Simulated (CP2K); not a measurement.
# A workflow on CH2GaNO (SMILES [H][Ga]([H])[N]=C=O), part 2 of 2

CP2K 2026.2.

## (4) A saddle-point search at GFN1-xTB (run 3)

job.inp reads:

```
&GLOBAL
 PROJECT_NAME job
 RUN_TYPE GEO_OPT
 PRINT_LEVEL LOW
&END GLOBAL

&FORCE_EVAL
 METHOD Quickstep
 &DFT
  CHARGE 0
  MULTIPLICITY 1
  # Quickstep
  &QS
   METHOD XTB
   EPS_DEFAULT 1.0E-10
   &XTB
    GFN_TYPE 1
    CHECK_ATOMIC_CHARGES F
   &END XTB
  &END QS
  # cluster boundary conditions
  &POISSON
   PERIODIC NONE
   POISSON_SOLVER ANALYTIC
  &END POISSON
  # SCF settings
  &SCF
   SCF_GUESS ATOMIC
   EPS_SCF 1.0E-08
   MAX_SCF 80
   &DIAGONALIZATION
    ALGORITHM STANDARD
   &END DIAGONALIZATION
   &MIXING
    METHOD BROYDEN_MIXING
    ALPHA 0.3
    NBUFFER 8
   &END MIXING
  &END SCF
  # extra output
  &PRINT
   &MOMENTS
    PERIODIC F
    REFERENCE COM
    MAX_MOMENT 1
   &END MOMENTS
   &MULLIKEN OFF
   &END MULLIKEN
   &HIRSHFELD OFF
   &END HIRSHFELD
  &END PRINT
 &END DFT
 # structure
 &SUBSYS
  &CELL
   ABC [angstrom] 11.5 13.1 8.1
   PERIODIC NONE
  &END CELL
  &COORD
   Ga     6.116218     7.655148     4.058822
   H      7.600688     7.228996     4.097518
   H      5.419726     9.030038     4.029152
   N      4.886225     6.200502     4.048900
   C      4.516189     5.042508     4.051314
   O      4.105960     3.931879     4.052633
  &END COORD
  &TOPOLOGY
   &CENTER_COORDINATES
   &END CENTER_COORDINATES
  &END TOPOLOGY
 &END SUBSYS
&END FORCE_EVAL

# ionic moves
&MOTION
 &GEO_OPT
  TYPE TRANSITION_STATE
  OPTIMIZER CG
  MAX_ITER 80
  MAX_FORCE 6.0E-4
  RMS_FORCE 4.0E-4
  &CG
   &LINE_SEARCH
    TYPE 2PNT
    &2PNT
     MAX_ALLOWED_STEP 0.15
     LINMIN_GRAD_ONLY T
    &END 2PNT
   &END LINE_SEARCH
  &END CG
  &TRANSITION_STATE
   METHOD DIMER
   &DIMER
    DR [angstrom] 0.01
    INTERPOLATE_GRADIENT T
    ANGLE_TOLERANCE [deg] 5.0
    &ROT_OPT
     OPTIMIZER CG
     MAX_ITER 10
     &CG
      &LINE_SEARCH
       TYPE 2PNT
       &2PNT
        MAX_ALLOWED_STEP 0.15
       &END 2PNT
      &END LINE_SEARCH
     &END CG
    &END ROT_OPT
    &DIMER_VECTOR
       0.04916  -0.03058   0.00122
      -0.00586  -0.52170   0.00091
       0.45144   0.25921   0.01076
      -0.51430   0.29844  -0.01290
      -0.07538   0.04749  -0.00179
       0.26452  -0.14712   0.00659
    &END DIMER_VECTOR
   &END DIMER
  &END TRANSITION_STATE
 &END GEO_OPT
 # extra output
 &PRINT
  &TRAJECTORY
   &EACH
    GEO_OPT 1
   &END EACH
  &END TRAJECTORY
  &FORCES ON
   &EACH
    GEO_OPT 1
   &END EACH
  &END FORCES
  &RESTART OFF
  &END RESTART
  &RESTART_HISTORY OFF
  &END RESTART_HISTORY
 &END PRINT
&END MOTION
```

Run with:

```console
$ OMP_NUM_THREADS=1 cp2k.psmp -i job.inp -o job.out
```

The program printed:

```text
CP2K| version string:                                       CP2K version 2026.2
 CP2K| Input file name                                                   job.inp

 GLOBAL| Basis set file name                                           BASIS_SET
 GLOBAL| Potential file name                                           POTENTIAL
 GLOBAL| Coordinate file name                                      __STD_INPUT__
 GLOBAL| Method name                                                        CP2K
 GLOBAL| Project name                                                        job
 GLOBAL| Run type                                                        GEO_OPT
 GLOBAL| FFT library                                                       FFTW3
 GLOBAL| Diagonalization library                                       ScaLAPACK
 GLOBAL| Global print level                                                  LOW
 GLOBAL| Total number of message passing processes                             1
 GLOBAL| Number of threads for this process                                    1
 GLOBAL| CPU model name                                                  UNKNOWN

 GENERATE|  Preliminary Number of Bonds generated:                             0
 GENERATE|  Achieved consistency in connectivity generation.

 TOTAL NUMBERS AND MAXIMUM NUMBERS

  Total number of            - Atomic kinds:                                   5
                             - Atoms:                                          6
                             - Shell sets:                                    13
                             - Shells:                                        13
                             - Primitive Cartesian functions:                 86
                             - Cartesian basis functions:                     26
                             - Spherical basis functions:                     25

  Maximum angular momentum of the orbital basis functions:                     2

 SCF PARAMETERS         Density guess:                                    ATOMIC
                        --------------------------------------------------------
                        max_scf:                                              80
                        max_scf_history:                                       0
                        max_diis:                                              4
                        --------------------------------------------------------
                        eps_scf:                                        1.00E-08
                        eps_scf_history:                                0.00E+00
                        eps_diis:                                       1.00E-01
                        eps_eigval:                                     1.00E-05
                        --------------------------------------------------------
                        level_shift [a.u.]:                             0.000000
                        --------------------------------------------------------
                        Mixing method:                            BROYDEN_MIXING
                                                charge density mixing in g-space
                        --------------------------------------------------------
                        No outer SCF

 DIMER| Initial dimer vector read from input DIMER_VECTOR section

 DIMER| Dimension of dimer vector (natom * 3)                                 18
 DIMER|     0.049160      -0.030580       0.001220
 DIMER|    -0.005860      -0.521700       0.000910
 DIMER|     0.451440       0.259210       0.010760
 DIMER|    -0.514300       0.298440      -0.012900
 DIMER|    -0.075380       0.047490      -0.001790
 DIMER|     0.264520      -0.147120       0.006590

 DIMER| Overall translation to be removed from the initial dimer vector
 DIMER|     0.169580      -0.094260       0.004790
 DIMER| Norm of dimer vector to be normalized by rescaling              0.998255

 *******************************************************************************
 ***                     STARTING GEOMETRY OPTIMIZATION                      ***
 ***                           CONJUGATE GRADIENTS                           ***
 *******************************************************************************

 Extrapolation method: initial_guess

 Number of electrons:                                                         20
 Number of occupied orbitals:                                                 10
 Number of molecular orbitals:                                                10

 Number of orbital functions:                                                 25
 Number of independent orbital functions:                                     25

 SCF WAVEFUNCTION OPTIMIZATION

  Step     Update method      Time    Convergence         Total energy    Change
[... 81 lines left out ...]
 TB_DIPOLE| Dipole type                                             non-periodic
[... 66 lines left out ...]
  Electronic energy:                                            0.05366471576985
[... 38 lines left out ...]
  Step     Update method      Time    Convergence         Total energy    Change
[... 69 lines left out ...]
 TB_DIPOLE| Ref. Point [Bohr]      10.23598661      12.76325055       7.63955819
[... 85 lines left out ...]
  Repulsive potential energy:                                   0.12566277340130
[... 11 lines left out ...]
 TB_DIPOLE| Derivative [a.u.]       0.00000000       0.00000000       0.00000000
[... 102 lines left out ...]
  DFTB3 3rd order energy:                                       0.01125240176653
[... 80 lines left out ...]
  *** SCF run converged in    35 steps ***
[... 12 lines left out ...]
 TB_DIPOLE| Moment [a.u.]           0.99078725       1.60077414       0.00439099
[... 33 lines left out ...]
 OPT| Maximum gradient is converged                                           NO
[... 59 lines left out ...]
  Dispersion energy:                                           -0.00136192952363
[... 69 lines left out ...]
  Core Hamiltonian energy:                                    -12.61091922526286
[... 11 lines left out ...]
 TB_DIPOLE| Moment [Debye]          2.52095002       4.06824908       0.01121834
[... 79 lines left out ...]
  Total energy:                                               -12.42548796113853
[... 95 lines left out ...]
  *** SCF run converged in    39 steps ***
[... 12 lines left out ...]
 TB_DIPOLE| Moment [a.u.]           0.99231537       1.61952757       0.00423625
[... 80 lines left out ...]
  Dispersion energy:                                           -0.00136242228292
[... 32 lines left out ...]
 OPT| Maximum step size is converged                                          NO
[... 65 lines left out ...]
  Core Hamiltonian energy:                                    -12.60809969403760
[... 11 lines left out ...]
 TB_DIPOLE| Moment [Debye]          2.52221433       4.11642851       0.01076747
[... 68 lines left out ...]
  Total energy:                                               -12.42405439011210
[... 90 lines left out ...]
  Repulsive potential energy:                                   0.10902925427930
[... 11 lines left out ...]
 TB_DIPOLE| Derivative [a.u.]       0.00000000       0.00000000       0.00000000
[... 94 lines left out ...]
 TB_DIPOLE| Dipole type                                             non-periodic
[... 31 lines left out ...]
 OPT| RMS step size is converged                                              NO
[... 83 lines left out ...]
  Electronic energy:                                            0.05496360200684
[... 30 lines left out ...]
  Step     Update method      Time    Convergence         Total energy    Change
[... 59 lines left out ...]
 TB_DIPOLE| Ref. Point [Bohr]      10.18524202      12.77977919       7.63824354
[... 74 lines left out ...]
  DFTB3 3rd order energy:                                       0.01097509576273
[... 25 lines left out ...]
 OPT| Angle step size is converged                                           YES
[... 79 lines left out ...]
 TB_DIPOLE| Dipole type                                             non-periodic
[... 93 lines left out ...]
  Electronic energy:                                            0.05509314884283
[... 27 lines left out ...]
 OPT| Total energy [hartree]                                        0.0126744857
[... 33 lines left out ...]
  Step     Update method      Time    Convergence         Total energy    Change
[... 46 lines left out ...]
 TB_DIPOLE| Ref. Point [Bohr]      10.17597054      12.78214651       7.63800897
[... 85 lines left out ...]
  DFTB3 3rd order energy:                                       0.01089605136593
[... 79 lines left out ...]
  *** SCF run converged in    39 steps ***
[... 12 lines left out ...]
 TB_DIPOLE| Moment [a.u.]           0.96506701       1.68474411       0.00301107
[... 121 lines left out ...]
  Electronic energy:                                            0.05544182188285
[... 43 lines left out ...]
  Step     Update method      Time    Convergence         Total energy    Change
[... 28 lines left out ...]
    28 Broy./Diag. 0.30E+00    0.0     0.00000434       -12.4136969458  2.24E-06
    29 Broy./Diag. 0.30E+00    0.0     0.00000015       -12.4136979431 -9.97E-07
    30 Broy./Diag. 0.30E+00    0.0     0.00000305       -12.4136984059 -4.63E-07
    31 Broy./Diag. 0.30E+00    0.0     0.00000620       -12.4136988529 -4.47E-07
    32 Broy./Diag. 0.30E+00    0.0     0.00000808       -12.4136980325  8.20E-07
    33 Broy./Diag. 0.30E+00    0.0     0.00000158       -12.4136982881 -2.56E-07
    34 Broy./Diag. 0.30E+00    0.0     0.00000753       -12.4136983994 -1.11E-07
    35 Broy./Diag. 0.30E+00    0.0     0.00000596       -12.4136979724  4.27E-07
    36 Broy./Diag. 0.30E+00    0.0     0.00000357       -12.4136984046 -4.32E-07
    37 Broy./Diag. 0.30E+00    0.0     0.00000185       -12.4136973335  1.07E-06
    38 Broy./Diag. 0.30E+00    0.0     0.00000725       -12.4136955887  1.74E-06
    39 Broy./Diag. 0.30E+00    0.0     0.00000735       -12.4136966251 -1.04E-06
    40 Broy./Diag. 0.30E+00    0.0     0.00000133       -12.4137008755 -4.25E-06
    41 Broy./Diag. 0.30E+00    0.0     0.00000318       -12.4137012088 -3.33E-07
    42 Broy./Diag. 0.30E+00    0.0     0.00000184       -12.4137010017  2.07E-07
    43 Broy./Diag. 0.30E+00    0.0     0.00000059       -12.4137012731 -2.71E-07
    44 Broy./Diag. 0.30E+00    0.0     0.00000044       -12.4137011896  8.35E-08
    45 Broy./Diag. 0.30E+00    0.0     0.00000236       -12.4137012989 -1.09E-07
    46 Broy./Diag. 0.30E+00    0.0     0.00000323       -12.4137019746 -6.76E-07
    47 Broy./Diag. 0.30E+00    0.0     0.00000054       -12.4137013440  6.31E-07
    48 Broy./Diag. 0.30E+00    0.0     0.00000213       -12.4137008506  4.93E-07
    49 Broy./Diag. 0.30E+00    0.0     0.00000102       -12.4137002427  6.08E-07
    50 Broy./Diag. 0.30E+00    0.0     0.00000021       -12.4137006749 -4.32E-07
    51 Broy./Diag. 0.30E+00    0.0     0.00000029       -12.4137006572  1.77E-08
    52 Broy./Diag. 0.30E+00    0.0     0.00000289       -12.4137009307 -2.73E-07
    53 Broy./Diag. 0.30E+00    0.0     0.00000150       -12.4137011803 -2.50E-07
    54 Broy./Diag. 0.30E+00    0.0     0.00000036       -12.4137010157  1.65E-07
    55 Broy./Diag. 0.30E+00    0.0     0.00000132       -12.4137009360  7.96E-08
    56 Broy./Diag. 0.30E+00    0.0     0.00000078       -12.4137013247 -3.89E-07
    57 Broy./Diag. 0.30E+00    0.0     0.00000007       -12.4137013670 -4.23E-08
    58 Broy./Diag. 0.30E+00    0.0     0.00000028       -12.4137013965 -2.95E-08
    59 Broy./Diag. 0.30E+00    0.0     0.00000047       -12.4137015535 -1.57E-07
    60 Broy./Diag. 0.30E+00    0.0     0.00000091       -12.4137015485  4.96E-09
    61 Broy./Diag. 0.30E+00    0.0     0.00000185       -12.4137014148  1.34E-07
    62 Broy./Diag. 0.30E+00    0.0     0.00000014       -12.4137015075 -9.27E-08
    63 Broy./Diag. 0.30E+00    0.0     0.00000033       -12.4137014767  3.08E-08
    64 Broy./Diag. 0.30E+00    0.0     0.00000080       -12.4137013963  8.05E-08
    65 Broy./Diag. 0.30E+00    0.0     0.00000097       -12.4137017332 -3.37E-07
    66 Broy./Diag. 0.30E+00    0.0     0.00000129       -12.4137015072  2.26E-07
    67 Broy./Diag. 0.30E+00    0.0     0.00000011       -12.4137008187  6.89E-07
    68 Broy./Diag. 0.30E+00    0.0     0.00000054       -12.4137008410 -2.23E-08
    69 Broy./Diag. 0.30E+00    0.0     0.00000034       -12.4137007701  7.09E-08
    70 Broy./Diag. 0.30E+00    0.0     0.00000083       -12.4137007707 -6.43E-10
    71 Broy./Diag. 0.30E+00    0.0     0.00000062       -12.4137008396 -6.88E-08
    72 Broy./Diag. 0.30E+00    0.0     0.00000024       -12.4137008093  3.02E-08
    73 Broy./Diag. 0.30E+00    0.0     0.00000055       -12.4137008337 -2.43E-08
    74 Broy./Diag. 0.30E+00    0.0     0.00000037       -12.4137010171 -1.83E-07
    75 Broy./Diag. 0.30E+00    0.0     0.00000075       -12.4137008792  1.38E-07
    76 Broy./Diag. 0.30E+00    0.0     0.00000061       -12.4137006729  2.06E-07
    77 Broy./Diag. 0.30E+00    0.0     0.00000023       -12.4137008193 -1.46E-07
    78 Broy./Diag. 0.30E+00    0.0     0.00000050       -12.4137008397 -2.04E-08
    79 Broy./Diag. 0.30E+00    0.0     0.00000007       -12.4137010197 -1.80E-07
    80 Broy./Diag. 0.30E+00    0.0     0.00000024       -12.4137010264 -6.68E-09

  Leaving inner SCF loop after reaching    80 steps.

  Core Hamiltonian energy:                                    -12.58303408885294
  Repulsive potential energy:                                   0.10440554884724
  Electronic energy:                                            0.05544178847764
  DFTB3 3rd order energy:                                       0.01085542997798
  Dispersion energy:                                           -0.00136970482529
  Correction for halogen bonding:                               0.00000000000000

  Total energy:                                               -12.41370102637539

 *******************************************************************************
 *   ___                                                                       *
 *  /   \                                                                      *
 * [ABORT]                                                                     *
 *  \___/     SCF run NOT converged. To continue the calculation regardless,   *
 *    |             please set the keyword IGNORE_CONVERGENCE_FAILURE.         *
 *  O/|                                                                        *
 * /| |                                                                        *
 * / \                                                            qs_scf.F:702 *
 *******************************************************************************

 ===== Routine Calling Stack =====

           12 scf_env_do_scf
           11 qs_energies
           10 qs_forces
            9 cp_eval_at_ts_low
            8 cp_eval_at_ts
            7 cp_eval_at
            6 tslmin_2pnt
            5 cg_linmin
            4 cp_cg_main
            3 geoopt_cg
            2 cp_geo_opt
            1 CP2K

Program received signal SIGABRT: Process abort signal.

Backtrace for this error:
#0  0x429e7f9df957 in ???
#1  0x429ea0294cac in __pthread_kill_implementation
#2  0x429ea023bfb7 in raise
#3  0x429ea0225d37 in abort
#4  0x429e800b2d83 in ???
#5  0x429e800b4297 in ???
#6  0x429e80f899ab in ???
#7  0x429e80f93c7b in ???
#8  0x429e80e0555b in ???
#9  0x429e7fc94d13 in ???
#10  0x429e7fa8a0cf in ???
#11  0x429e8223b857 in ???
#12  0x429e8223c1db in ???
#13  0x429e8155f327 in ???
#14  0x429e8154728f in ???
#15  0x429e81549feb in ???
#16  0x429e8153e30f in ???
#17  0x429e8155ed83 in ???
#18  0x429e80366f57 in ???
#19  0x429e80369d0b in ???
#20  0x429e7fa80db3 in ???
#21  0x429e7fa7ef13 in ???
#22  0x429ea0226573 in __libc_start_call_main
#23  0x429ea0226657 in __libc_start_main_impl
#24  0x429e7fa7f06f in ???
#25  0xffffffffffffffff in ???
```

Run time: 1.6 s. Hardware: 1 thread of Arm Neoverse V2, shared host.

No converged result was reached.

## (5) Results

What follows sums up all 2 parts.

| quantity | value |
| --- | --- |
| run 1, GFN1-xTB: total energy at the end | -12.42829 Eh |
| run 1, GFN1-xTB: dipole moment (from atomic charges alone) | 4.76 D |
| run 1, GFN1-xTB: dispersion energy | -3.58 kJ/mol |
| run 2, GFN1-xTB: lowest harmonic wavenumber | 38 cm⁻¹ |
| run 2, GFN1-xTB: highest harmonic wavenumber | 2448 cm⁻¹ |
| run 2, GFN1-xTB: zero-point energy | 67.3 kJ/mol |
| run 3, GFN1-xTB | no result (not converged) |

In words: The dipole (run 1, GFN1-xTB) comes from point charges on the atoms alone, without atomic dipoles, so it is partial. The optimisation (run 1, GFN1-xTB) took 13 steps and changed the energy by -0.190 eV. All 12 modes (run 2, GFN1-xTB) are real, so the shape is a minimum at this level. 1 of the 3 runs did not end normally.
